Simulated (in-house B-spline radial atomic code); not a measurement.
# Md³⁹⁺: a scan of exact exchange under G0W0, part 2 of 2

Aim: vary the share of exact exchange in a PBE-based start for Md³⁹⁺ and follow the mean-field level, the G0W0 level and the RPA energy.

An in-house B-spline radial atomic code; all electrons, scalar-relativistic (spin-free one-electron X2C), finite nucleus. Records are in hartree. Earlier steps stand in the parts before.

## (8) Run with 60 % exact exchange

Settings, as recorded:

```ini
Z = 101
electrons = 62.0
configuration = [Kr] 4d10 4f14 5s2
hamiltonian = x2c
method = pbeh
lmax = 9
exact_exchange_fraction = 0.6
rms_radius = 5.892056891708521
spin_polarised = False
box_radius = 2.51
intervals = 60
```

Main fields:

```text
status: converged
energies [hartree]:
  mean_field: -34890.59563
  exx_total: -34884.60655
  exchange: -519.4576689
  rpa: -6.0053817
  rpa_summed: -5.8339835
  direct_second_order: -6.3828872
  second_order_exchange: 1.6484778
  sosex: 1.6036051
rpa_by_multipole [hartree]: [-1.33681, -1.99903, -0.949351, -0.637522, -0.381266, -0.247318, -0.14754, -0.0800454, -0.0359656, -0.0137627, -0.00429381, -0.00094031, -0.000136543]
polarisability [bohr^3: independent particles, RPA]: [0.0639915, 0.049451]
gap [hartree]: 7.660333
levels [hartree]:
  - {"name": "5s", "occ": 1, "e": -59.49235, "sx": -3.168063, "vxc": -3.023224, "sc": -0.1423361, "z": 0.9951106, "qp": -59.78198, "tail": -0.002452272}
  - {"name": "4f", "occ": 1, "e": -69.25529, "sx": -6.921395, "vxc": -6.326803, "sc": 0.09644545, "z": 0.9930787, "qp": -69.76134, "tail": -0.007896635}
  - {"name": "4d", "occ": 1, "e": -85.6667, "sx": -7.813528, "vxc": -6.930243, "sc": 0.2448684, "z": 0.98594, "qp": -86.31209, "tail": -0.006970823}
  - {"name": "4p", "occ": 1, "e": -102.8858, "sx": -8.922336, "vxc": -7.748341, "sc": 0.3823344, "z": 0.9747676, "qp": -103.6837, "tail": -0.006195183}
  - {"name": "5p", "occ": 0, "e": -51.83202, "sx": -1.505015, "vxc": -1.874012, "sc": -0.1012085, "z": 0.9948435, "qp": -51.56641, "tail": -0.00218013}
ion_energies [hartree]:
  mean_field: -34830.8012
  exx_total: -34824.99267
  exchange: -517.5810367
  rpa: -5.8530408
  rpa_summed: -5.6837282
  direct_second_order: -6.2017903
  second_order_exchange: 1.6210947
  sosex: 1.5793697
```

It took 5.1 s on 1 thread, shared host.

G0W0 moves 5s down by 7.88 eV, to -1626.75 eV.

## (9) Run with 70 % exact exchange

The settings differ from step 8 so:

```diff
@@ -6,3 +6,3 @@
 lmax = 9
-exact_exchange_fraction = 0.6
+exact_exchange_fraction = 0.7
 rms_radius = 5.892056891708521
```

Main fields:

```text
status: converged
energies [hartree]:
  mean_field: -34890.14546
  exx_total: -34884.61047
  exchange: -519.4703285
  rpa: -5.9862373
  rpa_summed: -5.8150174
  direct_second_order: -6.3595908
  second_order_exchange: 1.6433016
  sosex: 1.5989536
rpa_by_multipole [hartree]: [-1.3311, -1.9921, -0.946535, -0.635869, -0.380363, -0.246808, -0.147283, -0.0799216, -0.0359208, -0.0137477, -0.0042898, -0.000939525, -0.000136445]
polarisability [bohr^3: independent particles, RPA]: [0.0631083, 0.0489144]
gap [hartree]: 7.790366
levels [hartree]:
  - {"name": "5s", "occ": 1, "e": -59.54062, "sx": -3.164898, "vxc": -3.069631, "sc": -0.1414948, "z": 0.9951998, "qp": -59.77982, "tail": -0.002446943}
  - {"name": "4f", "occ": 1, "e": -69.42433, "sx": -6.921736, "vxc": -6.498821, "sc": 0.09446777, "z": 0.9932116, "qp": -69.76067, "tail": -0.007890006}
  - {"name": "4d", "occ": 1, "e": -85.90885, "sx": -7.815205, "vxc": -7.176245, "sc": 0.2394968, "z": 0.9861632, "qp": -86.31528, "tail": -0.006965996}
  - {"name": "4p", "occ": 1, "e": -103.2017, "sx": -8.923598, "vxc": -8.067528, "sc": 0.371778, "z": 0.9761836, "qp": -103.6922, "tail": -0.006202274}
  - {"name": "5p", "occ": 0, "e": -51.75025, "sx": -1.500341, "vxc": -1.787858, "sc": -0.1002533, "z": 0.9949535, "qp": -51.56516, "tail": -0.00217211}
ion_energies [hartree]:
  mean_field: -34830.38416
  exx_total: -34824.9966
  exchange: -517.5951954
  rpa: -5.8349859
  rpa_summed: -5.6658454
  direct_second_order: -6.1800784
  second_order_exchange: 1.6162103
  sosex: 1.5749318
```

It took 5.1 s on 1 thread, shared host.

The 5s level moves from -1620.18 to -1626.69 eV (weight 1.00).

## (10) Run with 80 % exact exchange

The settings differ from step 9 so:

```diff
@@ -6,3 +6,3 @@
 lmax = 9
-exact_exchange_fraction = 0.7
+exact_exchange_fraction = 0.8
 rms_radius = 5.892056891708521
```

Main fields:

```text
status: converged
energies [hartree]:
  mean_field: -34889.69649
  exx_total: -34884.6132
  exchange: -519.4829626
  rpa: -5.9672742
  rpa_summed: -5.796232
  direct_second_order: -6.336557
  second_order_exchange: 1.6381868
  sosex: 1.5943512
rpa_by_multipole [hartree]: [-1.32545, -1.98525, -0.943744, -0.634227, -0.379466, -0.246301, -0.147028, -0.0797984, -0.0358762, -0.0137328, -0.00428581, -0.000938741, -0.000136347]
polarisability [bohr^3: independent particles, RPA]: [0.0622528, 0.0483917]
gap [hartree]: 7.920215
levels [hartree]:
  - {"name": "5s", "occ": 1, "e": -59.58881, "sx": -3.161734, "vxc": -3.115977, "sc": -0.1406659, "z": 0.9952863, "qp": -59.77768, "tail": -0.00244162}
  - {"name": "4f", "occ": 1, "e": -69.59342, "sx": -6.922075, "vxc": -6.670882, "sc": 0.09253748, "z": 0.9933401, "qp": -69.75996, "tail": -0.007883353}
  - {"name": "4d", "occ": 1, "e": -86.15111, "sx": -7.816879, "vxc": -7.422349, "sc": 0.2342302, "z": 0.9863198, "qp": -86.31837, "tail": -0.006960647}
  - {"name": "4p", "occ": 1, "e": -103.5178, "sx": -8.92486, "vxc": -8.386863, "sc": 0.3613806, "z": 0.9760968, "qp": -103.7006, "tail": -0.006196428}
  - {"name": "5p", "occ": 0, "e": -51.6686, "sx": -1.495684, "vxc": -1.701928, "sc": -0.09931737, "z": 0.9950598, "qp": -51.56383, "tail": -0.002164115}
ion_energies [hartree]:
  mean_field: -34829.96834
  exx_total: -34824.99931
  exchange: -517.6093232
  rpa: -5.817092
  rpa_summed: -5.6481232
  direct_second_order: -6.1585936
  second_order_exchange: 1.611379
  sosex: 1.5705379
```

It took 5.1 s on 1 thread, shared host.

Highest level 5s: -1621.49 eV in the start, -1626.63 eV after G0W0, weight 1.00.

## (11) Run with 90 % exact exchange

The settings differ from step 10 so:

```diff
@@ -6,3 +6,3 @@
 lmax = 9
-exact_exchange_fraction = 0.8
+exact_exchange_fraction = 0.9
 rms_radius = 5.892056891708521
```

Main fields:

```text
status: converged
energies [hartree]:
  mean_field: -34889.24871
  exx_total: -34884.61473
  exchange: -519.4955712
  rpa: -5.9484886
  rpa_summed: -5.7776237
  direct_second_order: -6.3137798
  second_order_exchange: 1.6331319
  sosex: 1.5897966
rpa_by_multipole [hartree]: [-1.31986, -1.97846, -0.940977, -0.632597, -0.378576, -0.245796, -0.146774, -0.0796758, -0.0358317, -0.0137179, -0.00428183, -0.000937959, -0.00013625]
polarisability [bohr^3: independent particles, RPA]: [0.0614238, 0.0478824]
gap [hartree]: 8.049878
levels [hartree]:
  - {"name": "5s", "occ": 1, "e": -59.63694, "sx": -3.158572, "vxc": -3.162261, "sc": -0.1398491, "z": 0.9953703, "qp": -59.77554, "tail": -0.002436303}
  - {"name": "4f", "occ": 1, "e": -69.76255, "sx": -6.922412, "vxc": -6.842987, "sc": 0.09065291, "z": 0.9934644, "qp": -69.7592, "tail": -0.007876678}
  - {"name": "4d", "occ": 1, "e": -86.39347, "sx": -7.818548, "vxc": -7.668553, "sc": 0.2290458, "z": 0.9864138, "qp": -86.32137, "tail": -0.006954849}
  - {"name": "4p", "occ": 1, "e": -103.8339, "sx": -8.926121, "vxc": -8.706345, "sc": 0.3508738, "z": 0.9752508, "qp": -103.709, "tail": -0.006185623}
  - {"name": "5p", "occ": 0, "e": -51.58706, "sx": -1.491043, "vxc": -1.616222, "sc": -0.09839996, "z": 0.9951623, "qp": -51.56244, "tail": -0.002156145}
ion_energies [hartree]:
  mean_field: -34829.55373
  exx_total: -34825.00081
  exchange: -517.6234201
  rpa: -5.7993565
  rpa_summed: -5.6305589
  direct_second_order: -6.1373315
  second_order_exchange: 1.6065996
  sosex: 1.5661871
```

Run time: 5 s. Hardware: 1 thread, shared host.

Highest level 5s: -1622.80 eV in the start, -1626.58 eV after G0W0, weight 1.00.

## (12) Run with 100 % exact exchange

The settings differ from step 11 so:

```diff
@@ -6,3 +6,3 @@
 lmax = 9
-exact_exchange_fraction = 0.9
+exact_exchange_fraction = 1.0
 rms_radius = 5.892056891708521
```

Main fields:

```text
status: converged
energies [hartree]:
  mean_field: -34888.80212
  exx_total: -34884.61506
  exchange: -519.5081545
  rpa: -5.9298772
  rpa_summed: -5.7591891
  direct_second_order: -6.2912534
  second_order_exchange: 1.6281352
  sosex: 1.5852888
rpa_by_multipole [hartree]: [-1.31432, -1.97175, -0.938233, -0.630979, -0.377692, -0.245295, -0.146522, -0.0795537, -0.0357874, -0.0137031, -0.00427785, -0.000937179, -0.000136152]
polarisability [bohr^3: independent particles, RPA]: [0.0606198, 0.0473859]
gap [hartree]: 8.179356
levels [hartree]:
  - {"name": "5s", "occ": 1, "e": -59.685, "sx": -3.15541, "vxc": -3.208485, "sc": -0.139044, "z": 0.9954518, "qp": -59.7734, "tail": -0.002430993}
  - {"name": "4f", "occ": 1, "e": -69.93173, "sx": -6.922748, "vxc": -7.015136, "sc": 0.08881249, "z": 0.9935848, "qp": -69.7584, "tail": -0.007869984}
  - {"name": "4d", "occ": 1, "e": -86.63594, "sx": -7.820213, "vxc": -7.914857, "sc": 0.2239222, "z": 0.9864468, "qp": -86.32432, "tail": -0.006948653}
  - {"name": "4p", "occ": 1, "e": -104.1502, "sx": -8.927381, "vxc": -9.025974, "sc": 0.3399118, "z": 0.9732779, "qp": -103.7179, "tail": -0.006169231}
  - {"name": "5p", "occ": 0, "e": -51.50565, "sx": -1.486419, "vxc": -1.530738, "sc": -0.09750046, "z": 0.9952614, "qp": -51.56098, "tail": -0.0021482}
ion_energies [hartree]:
  mean_field: -34829.14033
  exx_total: -34825.00109
  exchange: -517.6374863
  rpa: -5.7817764
  rpa_summed: -5.6131496
  direct_second_order: -6.1162876
  second_order_exchange: 1.6018708
  sosex: 1.5618784
```

Wall time 5 s (1 thread, shared host).

The 5s level moves from -1624.11 to -1626.52 eV (weight 1.00).

## (13) The members side by side

```
share  level  mean field (eV)  G0W0 (eV)  weight  RPA (hartree)  RPA+SOSEX (hartree)  α, direct RPA (bohr³)   time  miss (eV)
 0.00     5s         -1610.95   -1627.11   0.995       -6.12427             -4.49165                0.05300  5.2 s      +7.11
 0.10     5s         -1612.28   -1627.05   0.995       -6.10396             -4.47631                0.05237  5.2 s      +7.05
 0.20     5s         -1613.60   -1626.99   0.995       -6.08385             -4.46112                0.05175  5.2 s      +6.99
 0.30     5s         -1614.92   -1626.93   0.995       -6.06394             -4.44607                0.05115  5.1 s      +6.93
 0.40     5s         -1616.24   -1626.87   0.995       -6.04423             -4.43117                0.05057  5.1 s      +6.87
 0.50     5s         -1617.55   -1626.81   0.995       -6.02471             -4.41640                0.05000  5.1 s      +6.81
 0.60     5s         -1618.87   -1626.75   0.995       -6.00538             -4.40178                0.04945  5.1 s      +6.75
 0.70     5s         -1620.18   -1626.69   0.995       -5.98624             -4.38728                0.04891  5.1 s      +6.69
 0.80     5s         -1621.49   -1626.63   0.995       -5.96727             -4.37292                0.04839  5.1 s      +6.63
 0.90     5s         -1622.80   -1626.58   0.995       -5.94849             -4.35869                0.04788    5 s      +6.58
 1.00     5s         -1624.11   -1626.52   0.995       -5.92988             -4.34459                0.04739    5 s      +6.52
```

The miss is the G0W0 removal energy (the level with its sign changed) less the tabulated theoretical ionisation energy, 1620.0 ± 80 eV. Times are single runs on a shared host.

Removal energy from total energies of the two species (eV):

```
share  mean field  HF functional      RPA  RPA+SOSEX  second order
 0.00     1632.49        1622.19  1626.53    1625.83       1626.60
 0.10     1631.59        1622.19  1626.49    1625.80       1626.56
 0.20     1630.69        1622.18  1626.45    1625.77       1626.51
 0.30     1629.79        1622.18  1626.42    1625.74       1626.47
 0.40     1628.89        1622.18  1626.38    1625.71       1626.43
 0.50     1627.99        1622.18  1626.35    1625.69       1626.40
 0.60     1627.09        1622.18  1626.32    1625.66       1626.36
 0.70     1626.19        1622.18  1626.29    1625.64       1626.32
 0.80     1625.29        1622.18  1626.26    1625.62       1626.29
 0.90     1624.38        1622.18  1626.24    1625.59       1626.26
 1.00     1623.48        1622.18  1626.21    1625.57       1626.23
```

## (14) What came out

This closing draws on all 2 parts.

```
                                          quantity                                                               value
   highest level, mean field (range over the runs)                                             -1624.11 to -1610.95 eV
         highest level, G0W0 (range over the runs)                                             -1627.11 to -1626.52 eV
                            RPA correlation energy                                            -6.124 to -5.930 hartree
                                         RPA+SOSEX                                          -4.4916 to -4.3446 hartree
tabulated theoretical ionisation energy (5s shell)  1620.0 ± 80 eV (NIST Atomic Spectra Database, ionization energies)
               G0W0 removal energy less that value                                                   +6.52 to +7.11 eV
```

What this shows: Across the starts the mean-field level varies by 13.2 eV and the G0W0 level by 0.59 eV (4.5 % as much). Without exact exchange the level is bound too weakly, and G0W0 lowers it by 16 eV. Between 0 and 100 % exact exchange the correction keeps its sign; it is smallest at 100 % (-2.4 eV). RPA gives the most correlation at 0 % exact exchange and the least at 100 % exact exchange (3.2 % apart); over the runs it loosely follows the gap of the start, as smaller excitation energies give more correlation. All G0W0 removal energies agree with the tabulated theoretical ionisation energy, 1620.0 ± 80 eV, within its uncertainty. As differences of total energies the mean miss over the starts is 8.0 eV for mean field, 6.4 eV for RPA, 5.7 eV for RPA+SOSEX. The reference's uncertainty exceeds the spread between them.
